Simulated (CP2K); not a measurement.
# C2H5BClF (SMILES BC(F)CCl): B3LYP/6-31G(d) (spherical functions)

What is the energy change on altering one bond length of C2H5BClF at B3LYP/6-31G* (spherical functions)? 

The results are computed with CP2K 2026.2.

3 further runs of the same task are left out: 2 that didn't finish, 1 set aside as unsound or not needed.

### Step 1. The structure to begin with

C2H5BClF: 10 atoms, total charge 0, spin state singlet. As SMILES, `BC(F)CCl`. Geometry: relaxed at PBE0-D4/def2-TZVP. This is one conformer, not always the lowest.

Bond lengths: B1–C2 1.558 Å, C2–F3 1.386 Å, C2–C4 1.509 Å, C4–Cl5 1.782 Å, B1–H6 1.192 Å, B1–H7 1.195 Å, C2–H8 1.109 Å, C4–H9 1.090 Å, C4–H10 1.089 Å. Some angles: B1–C2–F3 113.9°, B1–C2–C4 115.3°, F3–C2–C4 109.7°, C2–C4–Cl5 112.6°, B1–C2–H8 102.6°, F3–C2–H8 107.0°, C4–C2–H8 107.5°, C2–B1–H6 120.8°, C2–B1–H7 118.2°, C2–C4–H9 110.7°.

### Step 2. A single-point energy at B3LYP/6-31G(d) (spherical functions)

Input file molecule.xyz:

```xyz
10

B     -1.309200    -0.711700    -0.281200
C      0.178900    -0.496800     0.126500
F      0.520300    -1.080300     1.336000
C      0.655300     0.934900     0.100000
Cl     2.428700     1.067800     0.206300
H     -2.010300    -1.450800     0.336900
H     -1.707400    -0.172300    -1.270600
H      0.728500    -1.046200    -0.665100
H      0.248500     1.491800     0.943700
H      0.349800     1.412800    -0.829700
```

Input file gas.inp:

```
&global
  project_name gas
  run_type ENERGY
  print_level MEDIUM
&end global

&force_eval
  method QS
  &dft
    basis_set_file_name ./6_31gs.basis
    potential_file_name POTENTIAL
    # Quickstep
    &qs
      method GAPW
      eps_default 1.0E-10
    &end qs
    &mgrid
      cutoff 280
      rel_cutoff 50
      ngrids 4
    &end mgrid
    &poisson
      periodic NONE
      poisson_solver MULTIPOLE
    &end poisson
    &scf
      scf_guess ATOMIC
      eps_scf 1.0E-07
      max_scf 150
      added_mos 10
      &diagonalization
        algorithm STANDARD
      &end diagonalization
      &mixing
        method DIRECT_P_MIXING
        alpha 0.4
      &end mixing
    &end scf
    # exchange and correlation
    &xc
      &xc_functional
        &hyb_gga_xc_b3lyp
        &end hyb_gga_xc_b3lyp
      &end xc_functional
      # exact exchange
      &hf
        fraction 0.2
        &screening
          eps_schwarz 1.0E-10
        &end screening
        &memory
          max_memory 1050
        &end memory
      &end hf
    &end xc
    # extra output
    &print
      &moments
        periodic F
        reference COM
        max_moment 1
      &end moments
      &mo ON
        energies T
        occupation_numbers T
        ndigits 6
        &each
          qs_scf 0
        &end each
        add_last NUMERIC
      &end mo
      &lowdin ON
      &end lowdin
      &hirshfeld OFF
      &end hirshfeld
    &end print
  &end dft
  # structure
  &subsys
    # vacuum box
    &cell
      abc 11.4 9.9 9.6
      periodic NONE
    &end cell
    &topology
      coord_file_name molecule.xyz
      coord_file_format XYZ
      &center_coordinates
      &end center_coordinates
    &end topology
    &kind B
      basis_set 6-31Gs
      potential ALL
      lebedev_grid 194
      radial_grid 100
    &end kind
    &kind C
      basis_set 6-31Gs
      potential ALL
      lebedev_grid 194
      radial_grid 100
    &end kind
    &kind F
      basis_set 6-31Gs
      potential ALL
      lebedev_grid 194
      radial_grid 100
    &end kind
    &kind Cl
      basis_set 6-31Gs
      potential ALL
      lebedev_grid 194
      radial_grid 100
    &end kind
    &kind H
      basis_set 6-31Gs
      potential ALL
      lebedev_grid 194
      radial_grid 100
    &end kind
  &end subsys
&end force_eval
```

Command:

```bash
OMP_NUM_THREADS=1 cp2k.psmp -i gas.inp > gas.out 2>&1
```

Output:

```text
CP2K| version string:                                       CP2K version 2026.2
[...]
 GLOBAL| Method name                                                        CP2K
[...]
 GLOBAL| Run type                                                         ENERGY
[...]
 DFT| Spin restricted Kohn-Sham (RKS) calculation                            RKS
 DFT| Multiplicity                                                             1
[...]
 DFT| Charge                                                                   0
[...]
 FUNCTIONAL| HYB_GGA_XC_B3LYP:
[...]
 QS| Method:                                                                GAPW
[...]
 QS| Density cutoff [a.u.]:                                                140.0
[...]
 QS| Relative density cutoff [a.u.]:                                        25.0
[...]
                             - Atoms:                                         10
[...]
                             - Spherical basis functions:                     84
[...]
 Number of electrons:                                                         48
[...]
     1 P_Mix/Diag. 0.40E+00    5.3     0.73924235      -664.7032643190 -6.65E+02
[...]
    14 DIIS/Diag.  0.12E-06    1.2     0.00000007      -664.0685194936 -9.09E-13
  *** SCF run converged in    14 steps ***
[...]
  Overlap energy of the core charge distribution:               0.00001416089681
  Self energy of the core charge distribution:               -384.93601692276377
  Core Hamiltonian energy:                                   -288.68770069000891
  Hartree energy:                                             100.01435095350098
  Exchange-correlation energy:                                -11.34502560682832
  Hartree-Fock Exchange energy:                               -10.73980808383337
[...]
                     Mulliken Population Analysis
 #  Atom  Element  Kind  Atomic population                           Net charge
       1     B        1          4.923774                              0.076226
       2     C        2          5.806267                              0.193733
       3     F        3          9.346227                             -0.346227
       4     C        2          6.418691                             -0.418691
       5     Cl       4         17.066423                             -0.066423
       6     H        5          0.989506                              0.010494
       7     H        5          1.008814                             -0.008814
       8     H        5          0.845442                              0.154558
       9     H        5          0.794303                              0.205697
      10     H        5          0.800553                              0.199447
 # Total charge                             48.000000                 -0.000000
[...]
  Dipole moment [Debye]
    X= -0.2086547E+01 Y=  0.4194827E+00 Z= -0.1419386E+01  Total=      2.5581832
 ENERGY| Total FORCE_EVAL ( QS ) energy [hartree]           -664.068519493645681
[...]
```

Run time: 23 s. Hardware: 1 thread of Arm Neoverse V2, shared host; peak memory 0.62 GiB.

### Step 3. The distorted shape, same level

Input file qs.inp:

```
&GLOBAL
   PROJECT qs
   RUN_TYPE ENERGY
   PRINT_LEVEL MEDIUM
&END

&FORCE_EVAL
   METHOD QS
   &DFT
      BASIS_SET_FILE_NAME ./6_31gs.basis
      POTENTIAL_FILE_NAME POTENTIAL
      &QS
         METHOD GAPW
         EPS_DEFAULT 1.0E-10
      &END
      &MGRID
         CUTOFF 280
         REL_CUTOFF 50
         NGRIDS 4
      &END
      &POISSON
         PERIODIC NONE
         POISSON_SOLVER MULTIPOLE
      &END
      &SCF
         SCF_GUESS ATOMIC
         EPS_SCF 1.0E-07
         MAX_SCF 100
         ADDED_MOS 10
         &DIAGONALIZATION
            ALGORITHM STANDARD
         &END
         &MIXING
            METHOD DIRECT_P_MIXING
            ALPHA 0.4
         &END
      &END
      &XC
         &XC_FUNCTIONAL
            &HYB_GGA_XC_B3LYP
            &END
         &END
         &HF
            FRACTION 0.2
            &SCREENING
               EPS_SCHWARZ 1.0E-10
            &END
            &MEMORY
               MAX_MEMORY 1050
            &END
         &END
      &END
      &PRINT
         &MOMENTS
            PERIODIC F
            REFERENCE COM
            MAX_MOMENT 1
         &END
         &MO ON
            ENERGIES T
            OCCUPATION_NUMBERS T
            NDIGITS 6
            &EACH
               QS_SCF 0
            &END
            ADD_LAST NUMERIC
         &END
         &LOWDIN ON
         &END
         &HIRSHFELD OFF
         &END
      &END
   &END
   &SUBSYS
      &CELL
         ABC 11.4 9.9 9.6
         PERIODIC NONE
      &END
      &COORD
         B     -1.391646    -0.629284    -0.162451
         C      0.096454    -0.414384     0.245249
         F      0.437854    -0.997884     1.454749
         C      0.572854     1.017316     0.218749
         Cl     2.346254     1.150216     0.325049
         H     -2.092746    -1.368384     0.455649
         H     -1.789846    -0.089884    -1.151851
         H      0.728500    -1.046200    -0.665100
         H      0.166054     1.574216     1.062449
         H      0.267354     1.495216    -0.710951
      &END
      &TOPOLOGY
         &CENTER_COORDINATES
         &END
      &END
      &KIND B
         BASIS_SET 6-31Gs
         POTENTIAL ALL
         LEBEDEV_GRID 194
         RADIAL_GRID 100
      &END
      &KIND C
         BASIS_SET 6-31Gs
         POTENTIAL ALL
         LEBEDEV_GRID 194
         RADIAL_GRID 100
      &END
      &KIND F
         BASIS_SET 6-31Gs
         POTENTIAL ALL
         LEBEDEV_GRID 194
         RADIAL_GRID 100
      &END
      &KIND Cl
         BASIS_SET 6-31Gs
         POTENTIAL ALL
         LEBEDEV_GRID 194
         RADIAL_GRID 100
      &END
      &KIND H
         BASIS_SET 6-31Gs
         POTENTIAL ALL
         LEBEDEV_GRID 194
         RADIAL_GRID 100
      &END
   &END
&END
```

Command:

```bash
OMP_NUM_THREADS=1 cp2k.psmp -i qs.inp > qs.out 2>&1
```

Output, shortened:

```text
CP2K| version string:                                       CP2K version 2026.2
[...]
 GLOBAL| Method name                                                        CP2K
[...]
 GLOBAL| Run type                                                         ENERGY
[...]
 DFT| Spin restricted Kohn-Sham (RKS) calculation                            RKS
 DFT| Multiplicity                                                             1
[...]
 DFT| Charge                                                                   0
[...]
 FUNCTIONAL| HYB_GGA_XC_B3LYP:
[...]
 QS| Method:                                                                GAPW
[...]
 QS| Density cutoff [a.u.]:                                                140.0
[...]
 QS| Relative density cutoff [a.u.]:                                        25.0
[...]
                             - Atoms:                                         10
[...]
                             - Spherical basis functions:                     84
[...]
 Number of electrons:                                                         48
[...]
     1 P_Mix/Diag. 0.40E+00    5.3     0.73771462      -664.6333523665 -6.65E+02
[...]
    14 DIIS/Diag.  0.19E-06    1.2     0.00000005      -664.0579872397  6.82E-13
  *** SCF run converged in    14 steps ***
[...]
  Overlap energy of the core charge distribution:               0.00001363499813
  Self energy of the core charge distribution:               -384.93601692276377
  Core Hamiltonian energy:                                   -288.83508335316691
  Hartree energy:                                             100.13723410449940
  Exchange-correlation energy:                                -11.30496492606676
  Hartree-Fock Exchange energy:                               -10.72754133504377
[...]
                     Mulliken Population Analysis
 #  Atom  Element  Kind  Atomic population                           Net charge
       1     B        1          4.920564                              0.079436
       2     C        2          5.798908                              0.201092
       3     F        3          9.337969                             -0.337969
       4     C        2          6.412378                             -0.412378
[...]
  Dipole moment [Debye]
    X= -0.2059940E+01 Y=  0.4934349E+00 Z= -0.1306895E+01  Total=      2.4889372
 ENERGY| Total FORCE_EVAL ( QS ) energy [hartree]           -664.057987239679505
[...]
```

Run time: 22 s. Hardware: 1 thread of Arm Neoverse V2, shared host; peak memory 0.62 GiB.

### Step 4. Results

Level: B3LYP/6-31G* (spherical functions).

```
                                                         quantity          value
                                        first shape: total energy  -664.06852 Eh
                                       first shape: dipole moment         2.56 D
                                         first shape: HOMO energy       -8.08 eV
                                         first shape: LUMO energy       -2.00 eV
                                       first shape: HOMO–LUMO gap        6.07 eV
                                    distorted shape: total energy  -664.05799 Eh
                                   distorted shape: dipole moment         2.49 D
                                     distorted shape: HOMO energy       -8.09 eV
                                     distorted shape: LUMO energy       -2.03 eV
                                   distorted shape: HOMO–LUMO gap        6.06 eV
energy change with the C2–H8 bond stretched from 1.109 to 1.276 Å       0.287 eV
```

With the C2–H8 bond stretched from 1.109 to 1.276 Å the energy rises by 0.29 eV (27.7 kJ/mol). The first shape isn't relaxed at this level, so the change isn't measured from a minimum.
